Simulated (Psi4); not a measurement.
**C2H2ClSi− (SMILES C#C[SiH-]Cl) at wB97M-V/def2-SVPD**

What is the energy change on altering one bond length of C2H2ClSi− at wB97M-V/def2-SVPD? 

The calculation is run with Psi4 1.11.

2 further runs of the same task are left out: 2 set aside as unsound or not needed.

## 1. Starting point

C2H2ClSi− has 6 atoms, charge -1, and is taken as a singlet. As SMILES, `C#C[SiH-]Cl`. The coordinates come from a GFN2-xTB relaxation.

Bond lengths: C1–C2 1.207 Å, C2–Si3 1.864 Å, Si3–Cl4 2.314 Å, C1–H5 1.058 Å, Si3–H6 1.496 Å. Angles: C1–C2–Si3 165.5°, C2–Si3–Cl4 98.2°, C2–C1–H5 176.1°, C2–Si3–H6 98.2°, Cl4–Si3–H6 94.0°.

## 2. A single-point energy at wB97M-V/def2-SVPD

Contents of calc.py:

```python
import psi4

psi4.set_memory('1600 MB')
psi4.set_num_threads(1)
psi4.core.set_output_file('c2h2clsi.out', False)

m = psi4.geometry("""
-1 1
C      1.43373521     1.02319221    -2.75240500
C      0.47299845     0.65324053    -0.71660304
Si    -0.17871140     0.20293769     2.71580100
Cl    -0.97027988    -4.09649160     2.64416149
H      2.15734914     1.30780386    -4.59348957
H     -2.91509152     0.90931731     2.70253513
units bohr
symmetry c1
no_reorient
no_com
""")

options = {'basis': 'def2-SVPD', 'reference': 'rks', 'puream': True, 'e_convergence': 1e-09, 'd_convergence': 1e-08, 'scf_type': 'pk', 'dft_radial_points': 99, 'dft_spherical_points': 590}
psi4.set_options(options)

E = psi4.energy('wb97m-v')
print(f'wb97m-v energy: {E:.10f} Eh')
```

The run is started by

```sh
$ python calc.py
```

c2h2clsi.out:

```text
[...]
  Running in c1 symmetry.
[...]
  Nuclear repulsion =  157.032059116498033
[...]
  Multiplicity = 1
[...]
  Nalpha       = 23
  Nbeta        = 23
[...]
    Number of basis functions: 107
[...]
   @RKS iter   1:  -826.60425817290093   -8.92543e-01   4.57407e-03 DIIS/ADIIS
[...]
   @RKS iter  13:  -826.76526168722467   -1.96678e-11   9.33215e-09 DIIS
[...]
    Orbital Energies [Eh]
    ---------------------
    Doubly Occupied:
       1A   -101.633666     2A    -66.215680     3A    -10.192252
       4A    -10.184705     5A     -9.430717     6A     -7.139730
       7A     -7.135538     8A     -7.135187     9A     -5.256659
      10A     -3.576971    11A     -3.573785    12A     -3.570522
      13A     -0.717289    14A     -0.694926    15A     -0.503889
      16A     -0.442122    17A     -0.295985    18A     -0.269028
      19A     -0.244839    20A     -0.221875    21A     -0.211675
      22A     -0.207550    23A     -0.100540
[...]
  @RKS Final Energy:  -826.76526168722467
   => Energetics <=
    Nuclear Repulsion Energy =            157.0320591164980328
    One-Electron Energy =               -1460.9618199452415865
    Two-Electron Energy =                 522.9186874509643985
    DFT Exchange-Correlation Energy =     -45.9412229943773269
    Empirical Dispersion Energy =           0.0000000000000000
    VV10 Nonlocal Energy =                  0.1870346849318075
    Total Energy =                       -826.7652616872246654
[...]
 Multipole Moments:
 ------------------------------------------------------------------------------------
     Multipole            Electronic (a.u.)      Nuclear  (a.u.)        Total (a.u.)
 ------------------------------------------------------------------------------------
 L = 1.  Multiply by 2.5417464519 to convert [e a0] to [Debye]
 Dipole X            :          8.6263626           -8.3140580            0.3123046
 Dipole Y            :         55.8753435          -54.5235119            1.3518316
 Dipole Z            :        -62.4895692           60.2669566           -2.2226125
 Magnitude           :                                                    2.6201124
[...]
```

On the terminal:

```text
wb97m-v energy: -826.7652616872 Eh
```

It took 3.1 min on 1 thread of Intel Xeon Platinum 8488C (Sapphire Rapids), shared host; peak memory 0.76 GiB.

## 3. The distorted shape, same level

Contents of calc.in:

```
memory 1.6 GB

molecule geom {
  -1 1
  C      1.57784573     1.07868591    -3.05777718
  C      0.47299845     0.65324053    -0.71660304
  Si    -0.17871140     0.20293769     2.71580100
  Cl    -0.97027988    -4.09649160     2.64416149
  H      2.30145965     1.36329756    -4.89886175
  H     -2.91509152     0.90931731     2.70253513
  units au
  symmetry c1
  no_reorient
  no_com
}

set basis def2-SVPD
set puream true
set e_convergence 1e-09
set d_convergence 1e-08
set scf_type pk
set dft_radial_points 99
set dft_spherical_points 590

E, wfn = energy("wb97m-v", return_wfn=True)
```

The run is started by

```sh
$ psi4 -n 1 calc.in calc.out
```

calc.out:

```text
[...]
  Running in c1 symmetry.
[...]
  Nuclear repulsion =  153.413863686665309
[...]
  Multiplicity = 1
[...]
  Nalpha       = 23
  Nbeta        = 23
[...]
    Number of basis functions: 107
[...]
   @RKS iter   1:  -826.60053066387320   -1.09770e+00   3.86339e-03 DIIS/ADIIS
[...]
   @RKS iter  14:  -826.72869313172180   -8.18545e-12   8.05186e-09 DIIS
[...]
    Orbital Energies [Eh]
    ---------------------
    Doubly Occupied:
       1A   -101.638147     2A    -66.225315     3A    -10.230197
       4A    -10.229264     5A     -9.435188     6A     -7.144257
       7A     -7.139980     8A     -7.139625     9A     -5.265992
      10A     -3.586126    11A     -3.583238    12A     -3.579926
      13A     -0.721033    14A     -0.659782    15A     -0.517338
      16A     -0.436779    17A     -0.301844    18A     -0.269825
      19A     -0.237988    20A     -0.215943    21A     -0.204630
      22A     -0.192169    23A     -0.104404
[...]
  @RKS Final Energy:  -826.72869313172180
   => Energetics <=
    Nuclear Repulsion Energy =            153.4138636866653087
    One-Electron Energy =               -1453.5111893218249861
    Two-Electron Energy =                 519.0078142734586208
    DFT Exchange-Correlation Energy =     -45.8261068036144792
    Empirical Dispersion Energy =           0.0000000000000000
    VV10 Nonlocal Energy =                  0.1869250335937758
    Total Energy =                       -826.7286931317217977
[...]
 Multipole Moments:
 ------------------------------------------------------------------------------------
     Multipole            Electronic (a.u.)      Nuclear  (a.u.)        Total (a.u.)
 ------------------------------------------------------------------------------------
 L = 1.  Multiply by 2.5417464519 to convert [e a0] to [Debye]
 Dipole X            :          7.5219417           -7.3052843            0.2166574
 Dipole Y            :         55.4166385          -54.1350560            1.2815825
 Dipole Z            :        -60.0506816           58.1293514           -1.9213302
 Magnitude           :                                                    2.3196776
[...]
```

Wall time 2.1 min (1 thread of Intel Xeon Platinum 8488C (Sapphire Rapids), shared host); peak memory 0.75 GiB.

## 4. Outcome

At wB97M-V/def2-SVPD:

| quantity | value |
| --- | --- |
| first shape: total energy | -826.76526 Eh |
| first shape: HOMO energy | -2.74 eV |
| first shape: LUMO energy | 5.13 eV |
| first shape: HOMO–LUMO gap (to an unbound level, set by the basis) | 7.87 eV |
| distorted shape: total energy | -826.72869 Eh |
| distorted shape: HOMO energy | -2.84 eV |
| distorted shape: LUMO energy | 5.05 eV |
| distorted shape: HOMO–LUMO gap (to an unbound level, set by the basis) | 7.89 eV |
| energy change with the C1–C2 bond stretched from 1.207 to 1.388 Å | 0.995 eV |

What this shows: With the C1–C2 bond stretched from 1.207 to 1.388 Å the energy rises by 1.00 eV (22.9 kcal/mol). The first shape isn't relaxed at this level, so the change isn't measured from a minimum.
